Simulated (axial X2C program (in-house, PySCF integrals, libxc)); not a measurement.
# HsAu: from the state search to constants, part 2 of 2

Computed with an in-house X2C program for linear molecules on PySCF integrals; all-electron X2C, Hs dyall-cv3z, Au dyall-cv3z. Earlier steps stand in the parts before.

## 14. PW91, 2c

The SCF at the reference distance of 2.560 Å:

```text
two-component X2C + atomic mean field  PW91
basis functions 399  fitting functions 1793  grid points 5802
iter        total energy     max residual
   1     -61800.746032654     7.33e-01
   2     -61800.749500538     1.94e-02
   3     -61800.588292341     5.35e-02
   4     -61800.751303730     1.24e-02
   5     -61800.760414932     4.53e-03
   6     -61800.761047815     3.59e-03
   7     -61800.761609831     1.58e-03
   8     -61800.761735070     4.22e-04
   9     -61800.761797409     3.07e-04
  10     -61800.761829024     1.78e-04
  11     -61800.761839817     1.43e-04
  12     -61800.761841374     3.69e-05
  13     -61800.761841520     1.75e-05
  14     -61800.761841544     2.48e-06
  15     -61800.761841544     2.71e-06
converged
one-electron -87131.01133531  Coulomb 24684.06242980  exact exchange 0.00000000  xc functional -1045.20690407  nuclear repulsion 1763.64842327  atomic mean-field constant -72.25445523
```

Re = 2.529 Å, ωe = 163.5 cm⁻¹, ωexe = 0.361 cm⁻¹, Be = 0.02315 cm⁻¹, De = 2.18 eV, μ = -0.51 D.

## 15. BHandHLYP, 2c

The SCF at the reference distance of 2.560 Å:

```text
two-component X2C + atomic mean field  BHandHLYP
basis functions 399  fitting functions 1793  grid points 5802
iter        total energy     max residual
   1     -61791.642714551     6.47e-01
   2     -61791.651172821     7.58e-03
   3     -61791.649715517     1.31e-02
   4     -61791.652169535     9.35e-04
   5     -61791.652228512     6.37e-04
   6     -61791.652251793     2.08e-04
   7     -61791.652261876     1.42e-04
   8     -61791.652265525     1.19e-04
   9     -61791.652267899     8.79e-05
  10     -61791.652269643     5.90e-05
  11     -61791.652270279     4.31e-05
  12     -61791.652270717     2.27e-05
  13     -61791.652270867     8.75e-06
  14     -61791.652270898     8.45e-06
  15     -61791.652270910     6.48e-06
  16     -61791.652270925     4.72e-06
  17     -61791.652270938     3.58e-06
  18     -61791.652270950     1.73e-06
  19     -61791.652270953     6.97e-07
  20     -61791.652270953     3.35e-07
converged
one-electron -87134.48024191  Coulomb 24687.65802530  exact exchange -509.40179128  xc functional -526.82223110  nuclear repulsion 1763.64842327  atomic mean-field constant -72.25445523
```

No constants are quoted: the solution changes its character somewhere along the scan, so the fit is set aside.

## 16. MP2 and beyond, 2c

Correlated methods: 19 electrons correlated (frozen shells, counted by type: Hs 6 s, 5 p, 3 d, 2 f; Au 5 s, 4 p, 2 d, 1 f), 421 virtual spinors in MP2, 140 natural virtuals in coupled cluster.

Output of the correlated part at 2.560 Å:

```text
correlated 19  virtual 421  natural virtual 140  E(MP2) -0.592791803  MP2 remainder -0.029376017
iter   CCSD correlation   residual
   1     -0.511178249   2.03e-01
   2     -0.529063572   9.94e-02
   3     -0.536100475   5.83e-02
   4     -0.538063932   3.65e-02
   5     -0.539599444   2.16e-02
   6     -0.540292409   1.08e-02
   7     -0.540437351   6.66e-03
   8     -0.540576568   4.00e-03
   9     -0.540613401   2.50e-03
  10     -0.540660069   1.41e-03
  11     -0.540650544   8.21e-04
  12     -0.540662470   5.21e-04
  13     -0.540662118   3.50e-04
  14     -0.540663570   2.34e-04
  15     -0.540665836   1.38e-04
  16     -0.540665062   8.15e-05
  17     -0.540664257   4.90e-05
  18     -0.540663498   3.44e-05
  19     -0.540662242   2.31e-05
  20     -0.540662083   1.37e-05
  21     -0.540661738   9.06e-06
  22     -0.540661549   5.89e-06
  23     -0.540661486   3.82e-06
  24     -0.540661398   2.70e-06
  25     -0.540661339   1.80e-06
  26     -0.540661314   1.22e-06
  27     -0.540661295   8.18e-07
(T) -0.029263183  T1 0.0815  D1 0.2988  max T2 0.042
```

MP2: No constants are quoted: the reference changes its character somewhere along the scan, so the fit is set aside.

CCSD: No constants are quoted: the reference changes its character somewhere along the scan, so the fit is set aside.

CCSD(T): No constants are quoted: the reference changes its character somewhere along the scan, so the fit is set aside.

## 17. A higher determinant, 2c

State: Ω = 3/2 (excess of +ω over −ω: ω = 3/2).

Output at the reference distance:

```text
two-component X2C + atomic mean field  PBE0
basis functions 399  fitting functions 1793  grid points 5802
iter        total energy     max residual
   1     -61790.910026790     3.50e+01
   2     -61793.470857325     1.18e-02
   3     -61793.457102627     2.39e-02
   4     -61793.475929532     3.88e-03
   5     -61793.476222576     1.64e-03
   6     -61793.476359176     1.60e-04
   7     -61793.476360573     1.71e-04
   8     -61793.476361075     3.73e-05
   9     -61793.476361267     2.56e-05
  10     -61793.476361371     1.32e-05
  11     -61793.476361445     1.08e-05
  12     -61793.476361515     6.71e-06
  13     -61793.476361547     3.58e-06
  14     -61793.476361558     1.48e-06
  15     -61793.476361559     5.87e-07
converged
one-electron -87134.41195433  Coulomb 24687.49898072  exact exchange -254.66010178  xc functional -783.29725420  nuclear repulsion 1763.64842327  atomic mean-field constant -72.25445523
```

| R (Å) | E above the lowest PBE0 point (eV) |
| --- | --- |
| 2.227 | 1.198 |
| 2.330 | 0.609 |
| 2.406 | 0.376 |
| 2.483 | 0.267 |
| 2.560 | 0.247 |
| 2.650 | 0.299 |
| 2.739 | 0.405 |
| 2.854 | 0.586 |
| 2.995 | 0.835 |

Re = 2.543 Å, ωe = 163.8 cm⁻¹, ωexe = 0.357 cm⁻¹, Be = 0.02289 cm⁻¹, μ = -0.61 D. Te = 0.25 eV.

State: Ω = 7/2 (excess of +ω over −ω: ω = -1/2, ω = 3/2, ω = 5/2).

Output at the reference distance:

```text
two-component X2C + atomic mean field  PBE0
basis functions 399  fitting functions 1793  grid points 5802
iter        total energy     max residual
   1     -61791.027547765     3.55e+01
   2     -61793.461073520     1.18e-02
   3     -61793.451385767     2.34e-02
   4     -61793.465724485     2.70e-03
   5     -61793.465838522     1.36e-03
   6     -61793.465916277     1.69e-04
   7     -61793.465918436     1.31e-04
   8     -61793.465918903     4.21e-05
   9     -61793.465919263     2.84e-05
  10     -61793.465919389     1.04e-05
  11     -61793.465919406     3.94e-06
  12     -61793.465919409     1.08e-06
  13     -61793.465919410     6.36e-07
converged
one-electron -87136.44281164  Coulomb 24689.60670599  exact exchange -254.68112507  xc functional -783.34265672  nuclear repulsion 1763.64842327  atomic mean-field constant -72.25445523
```

| R (Å) | E above the lowest PBE0 point (eV) |
| --- | --- |
| 2.227 | 1.372 |
| 2.330 | 0.848 |
| 2.406 | 0.645 |
| 2.483 | 0.550 |
| 2.560 | 0.531 |
| 2.650 | 0.570 |
| 2.739 | 0.650 |
| 2.854 | 0.779 |
| 2.995 | 0.945 |

Re = 2.546 Å, ωe = 147.4 cm⁻¹, ωexe = 0.532 cm⁻¹, Be = 0.02283 cm⁻¹, μ = 0.26 D. Te = 0.53 eV.

## 18. The 2c curves together

Energy (eV) of the followed determinant, 2c, from each level's lowest point:

| R (Å) | PBE0 | HF (jumps) | MP2 (its reference jumps) | CCSD (its reference jumps) | CCSD(T) (its reference jumps) | TPSSh (jumps) | PW91 | BHandHLYP (jumps) |
| --- | --- | --- | --- | --- | --- | --- | --- | --- |
| 2.227 | 0.928 | 1.724 | 1.006 | n/a | n/a | 0.847 | 0.837 | 1.151 |
| 2.330 | 0.361 | 0.907 | 0.368 | 0.506 | 0.472 | 0.311 | 0.302 | 0.500 |
| 2.406 | 0.132 | 0.515 | 0.120 | 0.213 | 0.189 | 0.103 | 0.097 | 0.219 |
| 2.483 | 0.023 | 0.260 | 0.010 | 0.057 | 0.045 | 0.010 | 0.007 | 0.064 |
| 2.560 | 0.000 | 0.105 | 0.000 | 0.000 | 0.000 | 0.000 | 0.000 | 0.000 |
| 2.650 | 0.048 | 0.018 | 0.076 | 0.023 | 0.037 | 0.061 | 0.062 | 0.006 |
| 2.739 | 0.149 | 0.000 | 0.217 | 0.111 | 0.140 | 0.173 | 0.174 | 0.071 |
| 2.854 | 0.325 | 0.043 | 0.459 | 0.286 | 0.334 | 0.360 | 0.358 | 0.205 |
| 2.995 | 0.569 | 0.151 | 0.805 | n/a | n/a | 0.615 | 0.608 | 0.406 |
| 3.200 | 0.919 | 0.334 | 1.327 | n/a | n/a | 0.982 | 0.965 | 0.699 |
| 3.482 | 1.310 | 0.536 | 1.937 | n/a | n/a | n/a | 1.381 | 1.009 |
| 3.840 | 1.621 | 0.663 | 2.388 | n/a | n/a | 1.737 | 1.750 | 1.228 |

Time for the job: 38 min (2 threads of Intel Xeon Platinum 8375C at 2.90GHz (Ice Lake), shared host); peak memory 3.3 GiB.

## 19. Constants

The summary covers parts 1 to 2.

Lowest determinant that the search found at its distance, spin-free: M_S = 5/2, Λ = 0 (beyond closed shells: σα, π+α, π-α, δ+α, δ-α).

Lowest determinant that the search found at its distance, 2c: Ω = 5/2 (excess of +ω over −ω: ω = 5/2).

```tsv
Hamiltonian	level	Re (Å)	ωe (cm⁻¹)	De (eV)	μ (D)
spin-free	PBE0	2.569	155.2	1.75	-1.72
spin-free	TPSSh	2.557	160.7	1.91	-1.57
spin-free	PW91	2.555	161.7	2.17	-1.60
spin-free	BHandHLYP	2.631	137.5	1.21	-1.99
2c	PBE0	2.547	161.0	1.65	-0.64
2c	PW91	2.529	163.5	2.18	-0.51
```

Dipoles are positive if Au is the positive end. No constants: spin-free HF (the solution changes its character somewhere along the scan, so the fit is set aside); spin-free MP2 (the reference changes its character somewhere along the scan, so the fit is set aside); spin-free CCSD (the reference changes its character somewhere along the scan, so the fit is set aside); spin-free CCSD(T) (the reference changes its character somewhere along the scan, so the fit is set aside); 2c HF (the solution changes its character somewhere along the scan, so the fit is set aside); 2c MP2 (the reference changes its character somewhere along the scan, so the fit is set aside); 2c CCSD (the reference changes its character somewhere along the scan, so the fit is set aside); 2c CCSD(T) (the reference changes its character somewhere along the scan, so the fit is set aside); 2c TPSSh (the solution changes its character somewhere along the scan, so the fit is set aside); 2c BHandHLYP (the solution changes its character somewhere along the scan, so the fit is set aside).

Time per point (s) on 2 threads of Intel Xeon Platinum 8375C at 2.90GHz (Ice Lake), shared host (2c runs); the times are rough: PBE0 7, PW91 3.3.

**Reading.** At PBE0, going from spin-free to two-component changes Re by -23 mÅ, ωe by +3.7 %; at least one of these shifts is too large to ignore. It costs about 2.2 times the time. De moves by -0.10 eV; both De rest on single-determinant atoms, which can miss part of an open shell's spin–orbit lowering.

De refers to Hs + Au, each in the lowest determinant found, which need not be this curve's own limit. The state is a single determinant with fixed occupations, the lowest that a limited PBE0 search found. Dissociation energies refer to the lowest single-determinant-based atoms at the same level and basis. Density functionals use the spin component along the axis (collinear). The meta-GGAs lack a current-density term, which matters for open shells with orbital currents, atoms included. With several unpaired electrons one determinant need not be a pure state. At some level an empty orbital lies below a filled one.

Cost: 19 timed runs behind this (inputs of 2 atoms) took 22 s to 13 min of wall time each (median 56 s), on 2 threads of Intel Xeon Platinum 8375C (Ice Lake). The machines were shared, so the times are rough.
